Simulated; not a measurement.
# VPbS3: one candidate of a structure search, part 2 of 3

The task: take a trial cell of VPbS3 to zero force and stress.

DFT PBE, scalar-relativistic, plane waves, PAW. Earlier steps stand in the parts before.

### 4 Relaxation on the finer mesh

The end of the coarse run is made exact in the group found at a tolerance of 0.06 Å and reduced to its primitive cell.

Input file input.yaml:

```yaml
crystal:
  lattice:
    - [5.1378802352, 0.0, 0.0]
    - [0.0, 5.1378802352, 0.0]
    - [0.0, 0.0, 5.1378802352]
  atoms:
    - { symbol: V, position: [0.0, 0.0, 0.0], spin: 3.56 }
    - { symbol: Pb, position: [0.5, 0.5, 0.5] }
    - { symbol: S, position: [0.5, 0.5, 0.0], spin: -0.34 }
    - { symbol: S, position: [0.0, 0.5, 0.5], spin: -0.34 }
    - { symbol: S, position: [0.5, 0.0, 0.5], spin: -0.34 }
basis:
  ecutwfc: 420
kpoints:
  mp_grid: { grid: [8, 8, 8] }
hamiltonian:
  xc: pbe
scf:
  occupations: { method: gaussian, width: 0.1 }
output:
  forces: true
  stress: true
  eigenvalues: true
  populations: true
magnetization:
  spin_polarized: true
relax:
  adjacent_minimum: "off"
  f_tol: 0.01
  max_steps: 80
  cell: { stress_tol: 0.05 }
```

The run is started by

```console
$ dft run input.yaml --threads 1 --pin off --max-ram 2560MiB --backend cpu --events-out ev --progress --plain --runs-dir out
```

Output:

```text
Warning: where an SCF of this run starts from atoms to list the orders of its open shells, V (site 0, from 0) starts with 3.00 μB on its 3d shell, in the place of the 3.56 μB that the deck gives it: its open shells can hold no more by Hund's first rule. To start from spheres of the given moment, type scf.initial_density.shell_occupations: []
Warning: RAYON_NUM_THREADS=1 ignored (pool sized by the plan → 1); use --threads N
Engine: dft, x86_64-unknown-linux-gnu
Pseudopotentials: kind: paw
Pseudopotential: V, paw, valence charge 13, recommended cutoff 420 eV (normal), V.paw
Pseudopotential: Pb, paw, valence charge 14, recommended cutoff 420 eV (normal), Pb.paw
Pseudopotential: S, paw, valence charge 6, recommended cutoff 420 eV (normal), S.paw
Functional definition: PBE
  parameter kappa = 0.804
  parameter beta = 0.06672455060314922
  exchange = pbe_x(kappa = kappa, mu = beta*pi^2/3)
  correlation = pbe_c(beta = beta)
Crystal: 5 atoms, lattice volume = 135.629 Å³
Basis set: ecut = 420 eV, 2601 PW (Γ), exchange–correlation on 72×72×72 points (8 copies of the dense FFT grid, shifted against one another)
Bands: 30, of which v1, the nominal top of the filled ones, is band 23 counted from 1 (22 counted from 0)
Symmetry: 48 space group operations
Space group: Pm-3m (ITA 221), of the structure as read, at distance tolerance 5.1e-5 Å
Magnetic group: BNS 221.92 (UNI 1594), of the structure as read, at distance tolerance 5.1e-5 Å
k-points: 35 of 512
Non-local potential: V, projectors of the file, l = 0: 3, l = 1: 2, l = 2: 3, l = 3: 1
Non-local potential: Pb, projectors of the file, l = 0: 2, l = 1: 2, l = 2: 2, l = 3: 2
Non-local potential: S, projectors of the file, l = 0: 2, l = 1: 2, l = 2: 2
PAW form: soft (Blöchl's): semilocal exchange-correlation on the pseudo side does not see the compensation charge
PAW one-centre angular grid: V, 590 points (default); XC on 64 Gauss nodes
PAW one-centre angular grid: Pb, 590 points (default); XC on 64 Gauss nodes
PAW one-centre angular grid: S, 110 points (default); XC on 64 Gauss nodes
Initial density: superposition of atomic densities (chi_scale 0.1, normalization cell, long waves kept (reshape's long-wave potential 0.03 eV rms))
Starting moments: Σ|m| = 4.58 μB on 4 of 5 sites
Initial wavefunctions: pseudopotential atomic-orbital guess
Functional: x = pbe(κ = 0.804, μ = 0.2195149727645171), c = pbe(β = 0.06672455060314922)
SCF iter   1: F=—  HF=-17519.614654 eV  |F-HF|=—  |Δ(HF+E_count)|=         —  Δρ=4.84e-2 (↑4.84e-2 ↓1.56e-2)  dr2=7.39e0  dr2_m=4.95e-1  M=2.668 μB ∫|m|=4.685 μB  β_m=0.30  ethr=3.10e-3  ⟨swp⟩=6.5  Hψ=9106  notcnv=0
Mixer restart at iter 1: flushing history
preconditioner: auto → Kerker (q_TF=auto, 2.270 Å⁻¹)  [metal: Δε(μ)=0.001 eV  Ē_g=9.199 eV  σ=0.100 eV  W_gap=0.00  n_scr=26 (ndim 8)  ℏωp=19.4 eV  f_vac=0.000  D(μ)=6.64/eV (n_scr^D=56)]
spin=Collinear: Kerker preconditioning applied to the charge; magnetization (m = ρ↑ − ρ↓) channel mixes plain (no charge-response kernel on spin).
SCF iter   2: F=—  HF=-17520.258512 eV  |F-HF|=—  |Δ(HF+E_count)|=   6.44e-1  Δρ=2.10e-2 (↑2.10e-2 ↓1.20e-2)  dr2=2.40e0  dr2_m=8.03e-2  M=2.569 μB ∫|m|=4.565 μB  β_m=0.43  ethr=3.10e-3  ⟨swp⟩=2.9  Hψ=4819  notcnv=0  defer=73
SCF iter   3: F=—  HF=-17520.791515 eV  |F-HF|=—  |Δ(HF+E_count)|=   5.33e-1  Δρ=7.23e-3 (↑7.23e-3 ↓7.22e-3)  dr2=4.36e-1  dr2_m=7.58e-3  M=2.515 μB ∫|m|=4.458 μB  β_m=0.71  ethr=3.10e-3  ⟨swp⟩=3.2  Hψ=4032  notcnv=0  defer=72
SCF iter   4: F=—  HF=-17520.835681 eV  |F-HF|=—  |Δ(HF+E_count)|=   4.42e-2  Δρ=5.57e-3 (↑5.57e-3 ↓1.54e-3)  dr2=9.65e-2  dr2_m=6.79e-3  M=2.511 μB ∫|m|=4.337 μB  β_m=0.86  ethr=9.70e-4  ⟨swp⟩=3.2  Hψ=4237  notcnv=0  defer=68
SCF iter   5: F=—  HF=-17520.837475 eV  |F-HF|=—  |Δ(HF+E_count)|=         —  Δρ=2.20e-3 (↑2.20e-3 ↓8.16e-4)  dr2=4.12e-3  dr2_m=2.01e-3  M=2.512 μB ∫|m|=4.395 μB  β_m=0.86  ethr=2.14e-4  ⟨swp⟩=2.6  Hψ=3514  notcnv=0  defer=67
Mixer restart at iter 5: flushing history
SCF iter   6: F=—  HF=-17520.843240 eV  |F-HF|=—  |Δ(HF+E_count)|=   5.77e-3  Δρ=7.68e-4 (↑7.68e-4 ↓2.58e-4)  dr2=1.26e-3  dr2_m=1.94e-4  M=2.512 μB ∫|m|=4.424 μB  β_m=0.93  ethr=9.15e-6  ⟨swp⟩=2.0  Hψ=4187  notcnv=0  defer=67
SCF iter   7: F=—  HF=-17520.844231 eV  |F-HF|=—  |Δ(HF+E_count)|=   9.91e-4  Δρ=2.31e-4 (↑2.31e-4 ↓1.45e-4)  dr2=5.45e-4  dr2_m=6.02e-6  M=2.512 μB ∫|m|=4.439 μB  β_m=0.96  ethr=2.81e-6  ⟨swp⟩=2.0  Hψ=2673  notcnv=0  defer=67
SCF iter   8: F=—  HF=-17520.844130 eV  |F-HF|=—  |Δ(HF+E_count)|=   1.01e-4  Δρ=8.80e-4 (↑8.80e-4 ↓1.02e-4)  dr2=1.19e-3  dr2_m=2.39e-4  M=2.512 μB ∫|m|=4.417 μB  β_m=0.68  ethr=1.21e-6  ⟨swp⟩=2.0  Hψ=3656  notcnv=0  defer=67  recentre
SCF iter   9: F=—  HF=-17520.844228 eV  |F-HF|=—  |Δ(HF+E_count)|=   9.74e-5  Δρ=8.51e-5 (↑8.51e-5 ↓6.68e-5)  dr2=5.38e-5  dr2_m=2.14e-6  M=2.512 μB ∫|m|=4.430 μB  β_m=0.84  ethr=1.21e-6  ⟨swp⟩=2.0  Hψ=3554  notcnv=0  defer=67
SCF iter  10: F=—  HF=-17520.844288 eV  |F-HF|=—  |Δ(HF+E_count)|=   6.00e-5  Δρ=4.43e-5 (↑4.43e-5 ↓2.53e-5)  dr2=1.84e-5  dr2_m=2.38e-7  M=2.512 μB ∫|m|=4.428 μB  β_m=0.75  ethr=1.20e-7  ⟨swp⟩=2.6  Hψ=3527  notcnv=0  defer=67
SCF iter  11: F=—  HF=-17520.844288 eV  |F-HF|=—  |Δ(HF+E_count)|=   2.21e-8  Δρ=3.29e-5 (↑3.29e-5 ↓6.85e-6)  dr2=4.47e-6  dr2_m=2.58e-7  M=2.512 μB ∫|m|=4.426 μB  β_m=0.87  ethr=4.09e-8  ⟨swp⟩=1.0  Hψ=2100  notcnv=0  defer=67
SCF iter  12: F=—  HF=-17520.844288 eV  |F-HF|=—  |Δ(HF+E_count)|=   1.07e-7  Δρ=5.05e-6 (↑5.05e-6 ↓2.34e-6)  dr2=9.55e-8  dr2_m=7.13e-9  M=2.512 μB ∫|m|=4.426 μB  β_m=0.94  ethr=9.93e-9  ⟨swp⟩=1.5  Hψ=2235  notcnv=0  defer=67
SCF iter  13: F=—  HF=-17520.844288 eV  |F-HF|=—  |Δ(HF+E_count)|=   6.61e-8  Δρ=5.10e-6 (↑5.10e-6 ↓5.48e-7)  dr2=7.38e-8  dr2_m=8.06e-9  M=2.512 μB ∫|m|=4.425 μB  β_m=0.94  ethr=2.12e-10  ⟨swp⟩=2.1  Hψ=2864  notcnv=0  defer=67
SCF iter  14: F=—  HF=-17520.844288 eV  |F-HF|=—  |Δ(HF+E_count)|=   4.51e-9  Δρ=2.99e-6 (↑2.99e-6 ↓2.56e-7)  dr2=2.41e-8  dr2_m=2.54e-9  M=2.512 μB ∫|m|=4.425 μB  β_m=0.97  ethr=1.64e-10  ⟨swp⟩=1.3  Hψ=2121  notcnv=0  defer=67
SCF iter  15: F=-17520.844288 eV  HF=-17520.844288 eV  |F-HF|=7.80e-9  |Δ(HF+E_count)|=  5.46e-10  Δρ=1.69e-6 (↑1.69e-6 ↓1.04e-7)  dr2=8.55e-9  dr2_m=7.93e-10  M=2.512 μB ∫|m|=4.425 μB  ethr=5.36e-11  ⟨swp⟩=6.6  Hψ=7919  notcnv=0
SCF 1 converged in 15 iterations: F = -17520.844288 eV  dr2 = 8.55e-9
relax step   1: F+E_penalty+E_count = -17520.84428802 eV  Δ(F+E_penalty+E_count) = +0.000e0 eV  max|allowed force component| = 2.753e-29 eV/Å  Δτ_max = 0.0000 Å  P = -0.443 GPa  Ω = 135.629 Å³  (15 SCF iters, dr2 threshold 1.00e-7 eV, accepted)
Crystal: 5 atoms, lattice volume = 134.337 Å³
Initial density: handed on by an earlier stage of this run
Starting moments: Σ|m| = 4.58 μB on 4 of 5 sites; this step starts from the density that it was given
Initial wavefunctions: those handed on with the density
iter 1 solved again at ethr=1.01e-6 eV; its pass at ethr=3.10e-3 eV (dr2=4.54e-4 eV) is discarded
SCF iter   1: F=—  HF=-17520.846084 eV  |F-HF|=—  |Δ(HF+E_count)|=         —  Δρ=3.09e-4 (↑2.28e-4 ↓3.09e-4)  dr2=4.52e-4  dr2_m=4.04e-5  M=2.513 μB ∫|m|=4.419 μB  β_m=0.65  ethr=1.01e-6  ⟨swp⟩=3.0  Hψ=11706  notcnv=0
preconditioner: auto → Kerker (q_TF=auto, 2.047 Å⁻¹)  [metal: Δε(μ)=0.014 eV  Ē_g=10.366 eV  σ=0.100 eV  W_gap=0.08  n_scr=18 (ndim 8)  ℏωp=19.5 eV  f_vac=0.000  D(μ)=5.83/eV (n_scr^D=56)]
spin=Collinear: Kerker preconditioning applied to the charge; magnetization (m = ρ↑ − ρ↓) channel mixes plain (no charge-response kernel on spin).
SCF iter   2: F=—  HF=-17520.846225 eV  |F-HF|=—  |Δ(HF+E_count)|=   1.40e-4  Δρ=2.00e-4 (↑2.00e-4 ↓1.45e-4)  dr2=1.02e-4  dr2_m=2.12e-5  M=2.513 μB ∫|m|=4.417 μB  β_m=0.65  ethr=1.00e-6  ⟨swp⟩=1.6  Hψ=2471  notcnv=0
SCF iter   3: F=—  HF=-17520.846246 eV  |F-HF|=—  |Δ(HF+E_count)|=   2.08e-5  Δρ=6.10e-5 (↑6.10e-5 ↓3.92e-5)  dr2=1.12e-5  dr2_m=1.68e-6  M=2.513 μB ∫|m|=4.415 μB  β_m=0.73  ethr=2.27e-7  ⟨swp⟩=2.0  Hψ=3441  notcnv=0
SCF iter   4: F=—  HF=-17520.846263 eV  |F-HF|=—  |Δ(HF+E_count)|=   1.80e-5  Δρ=6.46e-5 (↑6.46e-5 ↓1.16e-5)  dr2=9.85e-6  dr2_m=1.17e-6  M=2.513 μB ∫|m|=4.412 μB  β_m=0.87  ethr=2.50e-8  ⟨swp⟩=2.2  Hψ=2907  notcnv=0
SCF iter   5: F=—  HF=-17520.846277 eV  |F-HF|=—  |Δ(HF+E_count)|=   1.40e-5  Δρ=2.48e-5 (↑2.48e-5 ↓8.56e-6)  dr2=3.02e-6  dr2_m=1.64e-7  M=2.513 μB ∫|m|=4.410 μB  β_m=0.93  ethr=2.19e-8  ⟨swp⟩=2.0  Hψ=3659  notcnv=0
SCF iter   6: F=—  HF=-17520.846277 eV  |F-HF|=—  |Δ(HF+E_count)|=   2.48e-7  Δρ=5.23e-6 (↑5.23e-6 ↓3.12e-6)  dr2=5.49e-8  dr2_m=7.57e-9  M=2.513 μB ∫|m|=4.410 μB  β_m=0.95  ethr=6.72e-9  ⟨swp⟩=2.1  Hψ=2873  notcnv=0
SCF iter   7: F=—  HF=-17520.846277 eV  |F-HF|=—  |Δ(HF+E_count)|=   1.35e-7  Δρ=1.78e-6 (↑1.78e-6 ↓7.93e-7)  dr2=6.51e-9  dr2_m=8.01e-10  M=2.513 μB ∫|m|=4.410 μB  β_m=0.97  ethr=1.22e-10  ⟨swp⟩=2.0  Hψ=3711  notcnv=0
SCF iter   8: F=-17520.846277 eV  HF=-17520.846277 eV  |F-HF|=2.10e-8  |Δ(HF+E_count)|=   1.64e-8  Δρ=2.80e-6 (↑2.80e-6 ↓1.98e-7)  dr2=2.35e-8  dr2_m=2.30e-9  M=2.513 μB ∫|m|=4.410 μB  ethr=1.45e-11  ⟨swp⟩=2.4  Hψ=7403  notcnv=0
SCF 2 converged in 8 iterations: F = -17520.846277 eV  dr2 = 2.35e-8
relax step   2: F+E_penalty+E_count = -17520.84627738 eV  Δ(F+E_penalty+E_count) = -1.989e-3 eV  max|allowed force component| = 2.010e-29 eV/Å  Δτ_max = 0.0000 Å  P = -0.014 GPa  Ω = 134.337 Å³  energy of the carried Pulay correction = +1.313e-4 eV  (8 SCF iters, dr2 threshold 4.91e-7 eV, accepted)
Initial wavefunctions: pseudopotential atomic-orbital guess (no wavefunctions were taken with the density)
iter 1 solved again at ethr=1.70e-7 eV; its pass at ethr=3.10e-3 eV (dr2=7.63e-5 eV) is discarded
SCF iter   1: F=—  HF=-17520.846147 eV  |F-HF|=—  |Δ(HF+E_count)|=         —  Δρ=6.87e-6 (↑4.97e-6 ↓6.87e-6)  dr2=3.90e-8  dr2_m=4.42e-9  M=2.513 μB ∫|m|=4.410 μB  β_m=0.65  ethr=1.70e-7  ⟨swp⟩=3.8  Hψ=15729  notcnv=0
eigensolver tolerance schedule: the retry pair's looser diagonalisation over-reported the residual by 1953.23 of it (diagonalisation noise at 0.12 of the residual, at the tolerance the schedule requests for it); recorded, not acted on — ethr = c·dr2/N_el stays at c = 1.0e-1
preconditioner: auto → Kerker (q_TF=auto, 2.047 Å⁻¹)  [metal: Δε(μ)=0.014 eV  Ē_g=10.370 eV  σ=0.100 eV  W_gap=0.08  n_scr=18 (ndim 8)  ℏωp=19.5 eV  f_vac=0.000  D(μ)=5.85/eV (n_scr^D=56)]
spin=Collinear: Kerker preconditioning applied to the charge; magnetization (m = ρ↑ − ρ↓) channel mixes plain (no charge-response kernel on spin).
SCF iter   2: F=—  HF=-17520.846145 eV  |F-HF|=—  |Δ(HF+E_count)|=   1.71e-6  Δρ=2.51e-6 (↑1.96e-6 ↓2.51e-6)  dr2=5.29e-9  dr2_m=1.35e-9  M=2.513 μB ∫|m|=4.410 μB  β_m=0.54  ethr=8.68e-11  ⟨swp⟩=3.1  Hψ=4426  notcnv=0
SCF iter   3: F=—  HF=-17520.846145 eV  |F-HF|=—  |Δ(HF+E_count)|=   4.72e-9  Δρ=1.24e-6 (↑9.70e-7 ↓1.24e-6)  dr2=1.48e-9  dr2_m=3.55e-10  M=2.513 μB ∫|m|=4.410 μB  β_m=0.77  ethr=1.18e-11  ⟨swp⟩=2.7  Hψ=3502  notcnv=0
SCF iter   4: F=—  HF=-17520.846145 eV  |F-HF|=—  |Δ(HF+E_count)|=   2.64e-9  Δρ=4.09e-7 (↑4.09e-7 ↓8.21e-8)  dr2=4.91e-10  dr2_m=4.80e-11  M=2.513 μB ∫|m|=4.410 μB  β_m=0.89  ethr=3.28e-12  ⟨swp⟩=2.8  Hψ=3930  notcnv=0
SCF iter   5: F=—  HF=-17520.846145 eV  |F-HF|=—  |Δ(HF+E_count)|=  3.42e-10  Δρ=1.63e-7 (↑1.63e-7 ↓6.97e-8)  dr2=1.91e-10  dr2_m=4.75e-12  M=2.513 μB ∫|m|=4.410 μB  β_m=0.94  ethr=1.09e-12  ⟨swp⟩=2.0  Hψ=3569  notcnv=0
SCF iter   6: F=—  HF=-17520.846145 eV  |F-HF|=—  |Δ(HF+E_count)|=  8.00e-11  Δρ=7.16e-8 (↑7.16e-8 ↓4.58e-8)  dr2=1.43e-11  dr2_m=1.83e-12  M=2.513 μB ∫|m|=4.410 μB  β_m=0.97  ethr=1.00e-12  ⟨swp⟩=2.0  Hψ=2567  notcnv=0
SCF iter   7: F=—  HF=-17520.846145 eV  |F-HF|=—  |Δ(HF+E_count)|=  4.37e-11  Δρ=3.88e-8 (↑3.88e-8 ↓9.09e-9)  dr2=3.55e-12  dr2_m=4.19e-13  M=2.513 μB ∫|m|=4.410 μB  β_m=0.99  ethr=1.00e-12  ⟨swp⟩=1.0  Hψ=2100  notcnv=0
SCF iter   8: F=-17520.846145 eV  HF=-17520.846145 eV  |F-HF|=7.28e-12  |Δ(HF+E_count)|=    0.00e0  Δρ=5.39e-8 (↑5.39e-8 ↓2.52e-9)  dr2=8.23e-12  dr2_m=8.60e-13  M=2.513 μB ∫|m|=4.410 μB  ethr=1.00e-12  ⟨swp⟩=4.0  Hψ=7690  notcnv=0
SCF 3 converged in 8 iterations: F = -17520.846145 eV  dr2 = 8.23e-12
relax step   3: F+E_penalty+E_count = -17520.84614499 eV  Δ(F+E_penalty+E_count) = +1.324e-4 eV  max|allowed force component| = 3.096e-29 eV/Å  Δτ_max = 0.0000 Å  P = -0.014 GPa  Ω = 134.337 Å³  stress off target by 1.38e-2 GPa  SCF on the basis re-selected at this cell (its energy is not comparable with the rows above)  (8 SCF iters)
basis re-selected at this cell: Δ(F+E_penalty+E_count) = +1.324e-4 eV, ΔP = -0.000 GPa vs the last step (what re-selecting the basis moved, of the pressure what is left beyond the Pulay correction that the steps carried, after the strain that the cell walked since its last selection, with what the two solves' SCF thresholds leave and, on support functions, any second-order correction that the steps lacked; it is no measure of the basis error at this ecutwfc). This SCF's stress stands 1.38e-2 GPa from its target on what of the cell is left free (relax.cell.stress_tol is 5.00e-2 GPa) and its largest allowed force component is 3.10e-29 eV/Å (relax.f_tol is 1.00e-2 eV/Å): within both
SCF converged after 8 iterations
Magnetization: 2.5126 μB (23.7563 up, 21.2437 down)
Absolute magnetization: 4.4087 μB (∫|ρ↑−ρ↓|, with the PAW one-centre terms)
Spin contamination: 0.6662 ħ² per cell (⟨S²⟩ above its minimum at these occupations)
Per-site moments (μB) at R_I (Å): [(3.2534234555221424, 1.4938528969264775), (0.006342420654359704, 1.0563135135118809), (-0.24177167870569174, 1.0563135135118809), (-0.2417716787056918, 1.0563135135118809), (-0.24177167870569208, 1.0563135135118809)]
Free energy (F): -17520.846145 eV
Harris-Foulkes:  -17520.846145 eV  (|F-HF|=7.28e-12)
Internal energy: -17520.816891 eV  (E = F + TS)
E sigma→0 (E₀):  -17520.831518 eV
Entropy (-TS):   -0.029254 eV (-5.851 meV/atom)
Fermi energy:    5.444566 eV
--- Per-component energies (eV) ---
  E_band       = -394.362837
  E_kinetic    = 937.273564
  E_local      = -3322.289716  (includes V_loc(G=0)·N_el)
  E_nonlocal   = 403.184071
  E_hartree    = 1350.316505
  E_xc         = -633.222180
  E_vxc        = -547.916005  (∫ρ·V_xc dr)
  E_paw        = -13330.977901  (= ΣΔE_a)
  E_vpaw       = -565.248007  (= ΣTr[D̂ρ^β])
  E_aug_tail   = 0.000346  (compensation charges beyond the density's cutoff)
  E_ewald      = -2925.101581
  E_smearing   = -0.029254  (= −TS)
  E_closure    = 0.000000  (closes the sum)
  Σ components = -17520.846145   (vs F -17520.846145, Δ=0.00e0)
--- Forces (eV/Å), atoms counted from 1 ---
  atom   1  V      0.00000000     0.00000000     0.00000000
  atom   2  Pb     0.00000000     0.00000000     0.00000000
  atom   3  S      0.00000000    -0.00000000     0.00000000
  atom   4  S      0.00000000    -0.00000000     0.00000000
  atom   5  S     -0.00000000     0.00000000     0.00000000
  max |Σ_I F_I| component: 3.45e-29 eV/Å
--- Stress (GPa, compression-positive) ---
       -0.013848      -0.000000       0.000000
       -0.000000      -0.013848       0.000000
        0.000000       0.000000      -0.013848
  P = ⅓ Tr σ = -0.0138 GPa (-0.138 kbar)
--- Band table (eV; the first three rows and the last of 70) ---
  k-point 0 ↑: bands = ["-59.6995", "-33.5818", "-33.5818", "-33.5818", "-11.5594", "-11.5594", "-11.1605", "-11.1605", "-11.1605", "-8.0961", "-5.1376", "-5.1376", "0.7508", "0.7508", "0.7508", "0.8099", "4.5986", "4.5986", "4.5986", "4.6528", "4.6528", "4.6528", "4.8984", "4.8984", "5.1900", "5.1900", "5.1900", "5.8394", "11.9870", "11.9870"]
  k-point 1 ↑: bands = ["-59.6995", "-33.5818", "-33.5818", "-33.5818", "-11.5593", "-11.5453", "-11.1612", "-11.1612", "-11.1605", "-8.0420", "-5.2878", "-5.1349", "-0.0456", "0.7809", "0.7809", "1.8644", "4.3682", "4.4181", "4.5399", "4.5399", "4.5578", "4.5578", "4.9178", "5.1085", "5.1918", "5.3064", "5.3064", "6.2564", "11.4075", "11.8192"]
  k-point 2 ↑: bands = ["-59.6995", "-33.5819", "-33.5818", "-33.5818", "-11.5591", "-11.5113", "-11.1629", "-11.1629", "-11.1604", "-7.8843", "-5.6737", "-5.1282", "-0.5483", "0.8570", "0.8570", "2.7692", "4.1306", "4.3419", "4.3419", "4.4352", "4.4579", "4.4579", "4.9670", "5.1961", "5.3368", "5.5153", "5.5153", "7.0234", "10.4657", "11.4599"]
  k-point 34 ↓: bands = ["-56.7025", "-30.6095", "-30.6095", "-30.6095", "-11.3990", "-11.3990", "-11.1673", "-11.1673", "-11.1673", "-6.5728", "-6.5728", "-6.5728", "-4.5311", "2.4712", "2.4712", "2.4712", "4.8078", "4.8078", "5.3040", "5.3040", "5.3040", "7.1782", "7.6203", "7.6203", "7.6203", "8.1121", "8.1121", "8.6289", "8.6289", "8.6289"]
--- Relaxed structure (2 steps of the walk, 2 accepted, 1 SCFs on fresh bases) ---
  F+E_penalty+E_count = -17520.84614499 eV   max|allowed force component| = 3.096e-29 eV/Å   (the final SCF, on the basis selected at the relaxed cell)
  cell:  # Å, volume = 134.3373 Å³
    - [5.12152006551215, -9.62964972193618e-35, -6.419766481290786e-35]
    - [-9.62964972193618e-35, 5.12152006551215, 0.0]
    - [-6.419766481290786e-35, 0.0, 5.12152006551215]
  atoms:
    - { symbol: V, position: [1.0747627444857762e-35, 2.2207858707585293e-37, -1.1689631121904788e-36] }
    - { symbol: Pb, position: [0.5, 0.5, 0.5] }
    - { symbol: S, position: [0.5, 0.5, 5.881421921459406e-37] }
    - { symbol: S, position: [-1.7473436082012165e-36, 0.5, 0.5] }
    - { symbol: S, position: [0.5, 4.173125097798999e-37, 0.5] }
--- Löwdin populations: 5 sites ---
  site symbol       q [e]    m [muB]
     0      V     11.9954     3.4757
     1     Pb     13.3206     0.0237
     2      S      6.4720    -0.3380
     3      S      6.4720    -0.3380
     4      S      6.4720    -0.3380
  spilling = 0.005953 (of n_electrons = 45.000000)
```

Wall time 37 s (1 thread of Intel Xeon 6975P-C (Granite Rapids), shared host); peak memory 0.63 GiB.

Step by step:

| step | E - E(step 1) (eV/cell) | largest force component (eV/Å) | pressure (GPa) | volume (Å³) |
| --- | --- | --- | --- | --- |
| 1 | 0.0000 | 0.0000 | -0.44 | 135.63 |
| 2 | -0.0020 | 0.0000 | -0.01 | 134.34 |
| 3 | -0.0019 | 0.0000 | -0.01 | 134.34 |

Step 1 is the start. Step 3 repeats the geometry before it on a plane-wave basis chosen anew for that cell, so its energy need not be comparable with the rows above.

|  | before | after | change |
| --- | --- | --- | --- |
| a (Å) | 5.138 | 5.122 | -0.3 % |
| b (Å) | 5.138 | 5.122 | -0.3 % |
| c (Å) | 5.138 | 5.122 | -0.3 % |
| volume (Å³/atom) | 27.13 | 26.87 | -1.0 % |
| shortest distance (Å) | 2.569 | 2.561 | -0.3 % |
| space group (0.01 Å) | Pm-3m | Pm-3m | same |

Forces and stress were held to the start's 48 operations: a distortion of lower symmetry was not tested.

Per atom:

| atom | moment in the atom's sphere (μB) | Löwdin electrons |
| --- | --- | --- |
| V1 | 3.25 | 12.00 |
| Pb2 | 0.01 | 13.32 |
| S3 | -0.24 | 6.47 |
| S4 | -0.24 | 6.47 |
| S5 | -0.24 | 6.47 |

The Löwdin counts miss 0.27 of the 45 electrons, which the atomic orbitals do not span, so they are no charges.

(Continued in part 3 of 3.)
